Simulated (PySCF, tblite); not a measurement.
# C₈H₂F₁₆: electronic excitations, NMR shifts

What do calculations give for the electronic excitations, NMR shifts of C₈H₂F₁₆ (`FC(F)C(F)(F)C(F)(F)C(F)(F)C(F)(F)C(F)(F)C(F)(F)C(F)F`)?

Programs: tblite 0.8.0 and PySCF 2.14.0, with routines of our own; each step states its level. All values are computed. Atoms count from 0.

## 1. The starting structure

26 atoms, charge 0, multiplicity 1; geometry from: force field, distance geometry or constructed start.

## 2. Geometry optimisation with GFN2-xTB

The job: settings as JSON, then the geometry in Å.

```
{"job": {"kind": "relax", "xc": "GFN2-xTB", "basis": "xTB"}, "charge": 0, "multiplicity": 1}
F     -4.575600     0.789200     0.602800
C     -3.931500    -0.283900     1.099400
F     -4.304900    -0.386500     2.410100
C     -2.422400    -0.119400     1.005700
F     -2.009700     0.960400     1.718800
F     -1.832300    -1.205400     1.587900
C     -1.992900    -0.012900    -0.438800
F     -2.713800     0.964600    -1.060100
F     -2.323500    -1.170800    -1.086700
C     -0.519000     0.293600    -0.635600
F     -0.241600     1.533400    -0.151500
F     -0.282400     0.366100    -1.981800
C      0.427200    -0.716200    -0.018600
F     -0.037900    -1.978000    -0.272800
F      0.425600    -0.583600     1.332300
C      1.859300    -0.637800    -0.528900
F      2.592400    -1.611400     0.097700
F      1.900100    -0.972500    -1.856600
C      2.537500     0.696300    -0.299000
F      2.399800     1.065500     1.003700
F      1.947100     1.670700    -1.042000
C      4.013100     0.598200    -0.643000
F      4.621000     1.810000    -0.473400
F      4.196000     0.248500    -1.942900
H     -4.279200    -1.182300     0.591900
H      4.534600    -0.122000    -0.005200
```

Launch:

```bash
OMP_NUM_THREADS=1 python large_run.py task.json out
```

This one command runs all jobs of the session in turn.

The program printed:

```text
step      E/eV     max force
  0   -2552.03926    1.852
  1   -2552.25123    0.430
  2   -2552.26633    0.249
  3   -2552.29174    0.257
  4   -2552.30047    0.203
  5   -2552.31284    0.210
  6   -2552.32338    0.216
  7   -2552.33494    0.197
  8   -2552.34433    0.177
  9   -2552.35234    0.150
 10   -2552.35895    0.185
 11   -2552.36446    0.173
 12   -2552.36892    0.136
 13   -2552.37295    0.119
 14   -2552.37659    0.104
 15   -2552.37949    0.111
 16   -2552.38159    0.093
 17   -2552.38244    0.076
 18   -2552.38406    0.060
 19   -2552.38449    0.058
 20   -2552.38548    0.059
 21   -2552.38597    0.051
 22   -2552.38653    0.047
 23   -2552.38700    0.044
 24   -2552.38749    0.045
 25   -2552.38790    0.043
 26   -2552.38830    0.040
 27   -2552.38872    0.036
 28   -2552.38914    0.036
 29   -2552.38952    0.035
 30   -2552.38988    0.037
 31   -2552.39033    0.040
 32   -2552.39099    0.051
 33   -2552.39186    0.058
 34   -2552.39272    0.056
 35   -2552.39336    0.048
 36   -2552.39381    0.046
 37   -2552.39418    0.032
 38   -2552.39449    0.030
 39   -2552.39473    0.035
 40   -2552.39492    0.034
 41   -2552.39509    0.030
 42   -2552.39528    0.026
 43   -2552.39548    0.027
 44   -2552.39567    0.027
 45   -2552.39585    0.027
 46   -2552.39606    0.033
 47   -2552.39630    0.032
 48   -2552.39656    0.030
 49   -2552.39680    0.033
 50   -2552.39703    0.037
 51   -2552.39730    0.037
 52   -2552.39771    0.050
 53   -2552.39825    0.055
 54   -2552.39879    0.051
 55   -2552.39924    0.042
 56   -2552.39960    0.036
 57   -2552.39991    0.037
 58   -2552.40020    0.031
 59   -2552.40044    0.027
 60   -2552.40059    0.025
 61   -2552.40069    0.030
 62   -2552.40081    0.026
 63   -2552.40095    0.023
 64   -2552.40107    0.025
 65   -2552.40120    0.028
 66   -2552.40134    0.028
 67   -2552.40150    0.023
 68   -2552.40166    0.023
 69   -2552.40183    0.031
 70   -2552.40207    0.037
 71   -2552.40237    0.040
 72   -2552.40269    0.033
 73   -2552.40293    0.027
 74   -2552.40307    0.019
```

Relaxation path:

| step | energy from step 0 (eV) | largest force (eV/Å) |
| --- | --- | --- |
| 0 | 0.0000 | 1.8518 |
| 1 | -0.2120 | 0.4301 |
| 2 | -0.2271 | 0.2491 |
| 3 | -0.2525 | 0.2575 |
| 4 | -0.2612 | 0.2024 |
| 5 | -0.2736 | 0.2100 |
| 6 | -0.2841 | 0.2159 |
| 7 | -0.2957 | 0.1966 |
| 8 | -0.3051 | 0.1766 |
| 13 | -0.3337 | 0.1187 |
| 19 | -0.3452 | 0.0583 |
| 24 | -0.3482 | 0.0443 |
| 30 | -0.3506 | 0.0366 |
| 36 | -0.3546 | 0.0456 |
| 41 | -0.3558 | 0.0299 |
| 47 | -0.3570 | 0.0320 |
| 53 | -0.3590 | 0.0545 |
| 58 | -0.3609 | 0.0311 |
| 64 | -0.3618 | 0.0250 |
| 70 | -0.3628 | 0.0373 |
| 71 | -0.3631 | 0.0403 |
| 72 | -0.3634 | 0.0333 |
| 73 | -0.3637 | 0.0279 |
| 74 | -0.3638 | 0.0187 |

Distances of close pairs at the start and the end, largest changes first:

| bond | before (Å) | after (Å) | change (Å) |
| --- | --- | --- | --- |
| C3–C6 | 1.511 | 1.558 | +0.047 |
| C6–C9 | 1.518 | 1.564 | +0.046 |
| C15–C18 | 1.514 | 1.559 | +0.045 |
| C9–C12 | 1.515 | 1.560 | +0.045 |
| C12–C15 | 1.522 | 1.564 | +0.042 |
| C18–C21 | 1.518 | 1.555 | +0.037 |
| C1–C3 | 1.521 | 1.556 | +0.035 |
| C15–F17 | 1.370 | 1.339 | -0.031 |

The final coordinates are the input of the step that follows.

## 3. Electronic excitations: TDA CAM-B3LYP/6-31G*

The job: settings as JSON, then the geometry in Å.

```
{"job": {"kind": "uv", "basis": "6-31G*", "grid": 1, "kgrid": 0, "vcut": 1.5, "nstates": 6, "ntriplets": 2, "tda": true, "delta": ["ip_vertical"], "pop": true, "xc": "CAM-B3LYP"}, "charge": 0, "multiplicity": 1}
F     -4.681860     0.810725     0.747301
C     -4.078891    -0.322510     1.125482
F     -4.433846    -0.570088     2.392441
C     -2.532108    -0.170246     1.056850
F     -2.106463     0.840240     1.826970
F     -1.986604    -1.303785     1.543734
C     -2.046213     0.020264    -0.411397
F     -2.738602     1.011546    -0.994338
F     -2.344065    -1.103873    -1.093034
C     -0.529828     0.354840    -0.596352
F     -0.277323     1.545141    -0.031464
F     -0.311950     0.484056    -1.916362
C      0.455574    -0.699985    -0.004841
F     -0.011000    -1.939211    -0.234901
F      0.517549    -0.543422     1.326524
C      1.905150    -0.633394    -0.588696
F      2.629967    -1.574743     0.053457
F      1.876889    -0.979570    -1.881497
C      2.632330     0.735988    -0.423426
F      2.414662     1.216863     0.817460
F      2.119571     1.622927    -1.288300
C      4.167147     0.587364    -0.627795
F      4.717663     1.802855    -0.723373
F      4.424655    -0.069387    -1.766890
H     -4.414696    -1.155826     0.486194
H      4.619664     0.046798     0.219786
```

Level: TDA CAM-B3LYP/6-31G*, vertical, gas phase, core orbitals frozen in the response, virtual orbitals cut by energy.

The program printed:

```text
start: PBE on a coarse grid of 25927 points
cycle   1  E = -1900.9032032419  dE =  4.161e+00  |g| = 1.987e+00  |ddm| = 5.503e+00
cycle   2  E = -1898.0989285586  dE =  2.804e+00  |g| = 4.669e+00  |ddm| = 4.908e+00
cycle   3  E = -1901.5345496396  dE = -3.436e+00  |g| = 2.113e-01  |ddm| = 3.708e+00
cycle   4  E = -1901.5385244080  dE = -3.975e-03  |g| = 1.645e-01  |ddm| = 3.248e-01
cycle   5  E = -1901.5428236925  dE = -4.299e-03  |g| = 4.889e-02  |ddm| = 1.449e-01
cycle   6  E = -1901.5432541260  dE = -4.304e-04  |g| = 6.694e-03  |ddm| = 4.059e-02
final grid: 120825 points
cycle   7  E = -1902.9198352885  dE = -1.313e-02  |g| = 2.077e-01  |ddm| = 5.155e-01
cycle   8  E = -1902.9153634722  dE =  4.472e-03  |g| = 2.680e-01  |ddm| = 2.856e-01
cycle   9  E = -1902.9269190066  dE = -1.156e-02  |g| = 9.915e-03  |ddm| = 1.725e-01
cycle  10  E = -1902.9269332518  dE = -1.425e-05  |g| = 4.886e-03  |ddm| = 9.544e-03
cycle  11  E = -1902.9269372776  dE = -4.026e-06  |g| = 1.651e-03  |ddm| = 4.230e-03
cycle  12  E = -1902.9269380551  dE = -7.776e-07  |g| = 1.510e-04  |ddm| = 1.216e-03
cycle  13  E = -1902.9269368161  dE =  1.239e-06  |g| = 8.634e-05  |ddm| = 2.553e-04
converged SCF energy = -1902.9269368161
Vertical ionisation energy (delta-SCF) = 11.5900 eV   <S^2> = 0.753

Static polarisability (au): isotropic 78.603, principal 73.238 73.247 89.324

Singlet excitations
state   eV       nm        f      main configurations
  1   9.0283    137.3   0.01053   H->L 0.66, H-1->L+2 0.09, H-2->L 0.09
  2   9.1152    136.0   0.02409   H->L+1 0.58, H-1->L+3 0.14
  3   9.3396    132.8   0.03586   H-1->L+1 0.44, H->L+3 0.16, H->L+2 0.12
  4   9.4750    130.9   0.09359   H-1->L 0.41, H->L+2 0.14, H->L+1 0.14
  5   9.9160    125.0   0.03106   H-2->L 0.34, H-1->L+2 0.29, H-2->L+1 0.11
  6  10.0140    123.8   0.07113   H-2->L+1 0.40, H-1->L+3 0.23, H-2->L 0.10

Triplet excitations (Tamm-Dancoff, eV): 8.5362 8.5823
```

Run time: 2.8 min. Hardware: 1 thread of Arm Neoverse N1, shared host; peak memory 0.65 GiB.

Frontier orbitals and where they lie:

| orbital | eV | atoms |
| --- | --- | --- |
| HOMO−4 | -12.74 | F22 8 %, F23 7 %, F20 5 % |
| HOMO−3 | -12.51 | F2 9 %, F0 9 %, F22 7 % |
| HOMO−2 | -11.78 | C9 7 %, C12 7 %, F14 7 % |
| HOMO−1 | -11.03 | C3 8 %, C18 7 %, C1 7 % |
| HOMO | -10.86 | C15 7 %, C18 6 %, C12 6 % |
| LUMO | 1.94 | C12 17 %, C9 16 %, C6 7 % |
| LUMO+1 | 1.98 | C6 14 %, C15 14 %, C9 12 % |
| LUMO+2 | 2.75 | C18 14 %, C6 10 %, C15 9 % |
| LUMO+3 | 2.83 | C3 15 %, C15 11 %, C6 10 % |

With each of the 6 states as a Gaussian band of 0.4 eV half-width at 1/e, the curve within the window shown has maxima at 130 nm (ε 6,500) L/(mol cm). Beyond the last state computed it falls off for lack of states. The curve at chosen wavelengths:

```csv
nm,ε (L/mol/cm)
120,2159
121,2959
122,3747
123,4433
124,4967
125,5356
126,5648
127,5897
128,6132
129,6338
130,6468
131,6462
132,6279
134,5379
135,4735
136,4036
137,3335
138,2675
139,2086
140,1581
141,1165
142,835
143,582
144,394
145,259
146,165
```

Ground-state properties from the same run:

| property | computed |
| --- | --- |
| dipole moment (D) | 1.36 |
| polarisability (Å³) | 11.65 |
| HOMO–LUMO gap (eV) | 12.80 |
| −ε(HOMO) (eV) | 10.86 |

## 4. NMR shifts: GIAO KT3/pcSseg-1

The job, as its differences from that of step 3:

```diff
@@ -1,2 +1,2 @@
-{"job": {"kind": "uv", "basis": "6-31G*", "grid": 1, "kgrid": 0, "vcut": 1.5, "nstates": 6, "ntriplets": 2, "tda": true, "delta": ["ip_vertical"], "pop": true, "xc": "CAM-B3LYP"}, "charge": 0, "multiplicity": 1}
+{"job": {"kind": "nmr", "xc": "KT3", "basis": "pcSseg-1", "pop": false}, "charge": 0, "multiplicity": 1}
 F     -4.681860     0.810725     0.747301
```

With the program's defaults for keys left out, this is: GIAO KT3/pcSseg-1 NMR shielding, non-relativistic, gas phase.

The program printed:

```text
start: PBE on a coarse grid of 25927 points
cycle   1  E = -1900.6616793733  dE =  4.098e+00  |g| = 1.892e+00  |ddm| = 4.815e+00
cycle   2  E = -1898.2926334523  dE =  2.369e+00  |g| = 4.394e+00  |ddm| = 4.414e+00
cycle   3  E = -1901.2031282381  dE = -2.910e+00  |g| = 1.747e-01  |ddm| = 3.330e+00
cycle   4  E = -1901.2043995080  dE = -1.271e-03  |g| = 1.640e-01  |ddm| = 2.571e-01
cycle   5  E = -1901.2084512242  dE = -4.052e-03  |g| = 3.776e-02  |ddm| = 1.238e-01
cycle   6  E = -1901.2086931676  dE = -2.419e-04  |g| = 7.891e-03  |ddm| = 3.065e-02
final grid: 259264 points
cycle   7  E = -1926.8659117032  dE = -2.126e-02  |g| = 6.370e-01  |ddm| = 7.543e-01
cycle   8  E = -1926.7247738664  dE =  1.411e-01  |g| = 1.153e+00  |ddm| = 1.133e+00
cycle   9  E = -1926.9188434908  dE = -1.941e-01  |g| = 1.046e-01  |ddm| = 8.199e-01
cycle  10  E = -1926.9210456283  dE = -2.202e-03  |g| = 1.536e-02  |ddm| = 9.690e-02
cycle  11  E = -1926.9210808555  dE = -3.523e-05  |g| = 5.848e-03  |ddm| = 1.408e-02
cycle  12  E = -1926.9210849852  dE = -4.130e-06  |g| = 1.070e-03  |ddm| = 4.356e-03
cycle  13  E = -1926.9210838298  dE =  1.155e-06  |g| = 4.117e-04  |ddm| = 1.057e-03
cycle  14  E = -1926.9210850340  dE = -1.204e-06  |g| = 9.679e-05  |ddm| = 3.060e-04
converged SCF energy = -1926.9210850340

GIAO shielding tensors (ppm)
atom      isotropic    diamagn.    paramagn.     s11        s22        s33       span
  0 F      304.208     467.637    -163.430    206.227    316.943    389.452    183.225
  1 C       71.212     244.384    -173.173     50.795     73.913     88.928     38.133
  2 F      317.976     462.316    -144.340    209.684    337.675    406.571    196.887
  3 C       69.474     237.272    -167.798     53.628     73.280     81.514     27.885
  4 F      314.038     478.405    -164.366    233.717    336.915    371.483    137.767
  5 F      294.137     477.948    -183.811    214.409    322.508    345.494    131.084
  6 C       67.940     250.026    -182.086     51.772     72.814     79.233     27.461
  7 F      300.979     471.574    -170.595    213.553    332.086    357.299    143.746
  8 F      291.457     475.070    -183.613    200.201    325.602    348.567    148.365
  9 C       68.614     245.043    -176.429     51.674     74.234     79.934     28.261
 10 F      285.755     478.046    -192.291    203.393    311.736    342.137    138.744
 11 F      298.821     476.714    -177.893    215.809    327.314    353.340    137.531
 12 C       68.490     244.923    -176.434     51.717     74.167     79.586     27.869
 13 F      299.719     476.913    -177.195    216.426    328.918    353.812    137.387
 14 F      284.631     478.210    -193.579    201.216    312.055    340.623    139.406
 15 C       67.335     250.518    -183.183     51.377     72.602     78.026     26.648
 16 F      307.305     472.056    -164.751    214.898    341.401    365.616    150.718
 17 F      287.740     474.667    -186.926    202.002    313.559    347.660    145.658
 18 C       69.132     238.006    -168.874     53.617     73.207     80.571     26.954
 19 F      296.480     478.646    -182.166    216.717    324.498    348.225    131.508
 20 F      305.743     477.295    -171.552    226.448    328.145    362.636    136.188
 21 C       69.850     242.458    -172.608     51.468     72.568     85.514     34.046
 22 F      317.697     461.569    -143.872    214.556    329.177    409.360    194.804
 23 F      307.980     469.258    -161.278    212.587    323.966    387.388    174.800
 24 H       25.198      25.800      -0.602     22.759     25.863     26.973      4.214
 25 H       25.143      25.787      -0.644     22.703     25.527     27.200      4.498
```

Run time: 61 s. Hardware: 1 thread of Arm Neoverse N1, shared host; peak memory 0.62 GiB.

Shifts follow as δ = σ(reference) − σ, with reference shieldings (ppm) from runs at the same level and on the same kind of geometry: 1H TMS 31.76, 13C TMS 184.7, 19F CFCl3 142.4. The references are single molecules in the gas phase. Atoms listed in one row are averaged.

| atoms | environment | σ (ppm) | δ (ppm) |
| --- | --- | --- | --- |
| C6, C15 | fully substituted sp3 carbon bonded to 2 F | 67.6 | 117.1 |
| C9, C12 | fully substituted sp3 carbon bonded to 2 F | 68.6 | 116.2 |
| C3, C18 | fully substituted sp3 carbon bonded to 2 F | 69.3 | 115.4 |
| C1, C21 | sp3 CH bonded to 2 F | 70.5 | 114.2 |
| H24, H25 | hydrogen on an sp3 CH bonded to 2 F | 25.17 | 6.59 |
| F10, F11, F13, F14 | fluorine of a CF2 group | 292.2 | -149.9 |
| F7, F8, F16, F17 | fluorine of a CF2 group | 296.9 | -154.5 |
| F4, F5, F19, F20 | fluorine of a CF2 group | 302.6 | -160.2 |
| F0, F2, F22, F23 | fluorine of a CF2 group | 312.0 | -169.6 |

## 5. Outcome

```
                                                                quantity                               value
                                       lowest singlet (CAM-B3LYP/6-31G*)         9.03 eV (137 nm), f = 0.011
                                brightest single state of those computed         state 4, 9.47 eV, f = 0.094
                                                          lowest triplet                             8.54 eV
  13C shifts against TMS (KT3/pcSseg-1, means over atoms taken as alike)      117.1, 116.2, 115.4, 114.2 ppm
   1H shifts against TMS (KT3/pcSseg-1, means over atoms taken as alike)                            6.59 ppm
19F shifts against CFCl3 (KT3/pcSseg-1, means over atoms taken as alike)  -149.9, -154.5, -160.2, -169.6 ppm
```

The lowest singlet, at 9.03 eV, is HOMO→LUMO 0.66, HOMO−1→LUMO+2 0.09 and is weak; of the 6 states computed, the strongest absorption comes from state 4 at 9.47 eV (the last state computed is bright too, and its partners may lie past the list). The lowest triplet lies 0.49 eV below the lowest singlet. The basis of CAM-B3LYP/6-31G* has no diffuse functions, so Rydberg states are missing and the high states are unreliable. At KT3/pcSseg-1: The largest span, 187 ppm, is at F0, F2, F22, F23, where the paramagnetic term is -153 ppm.
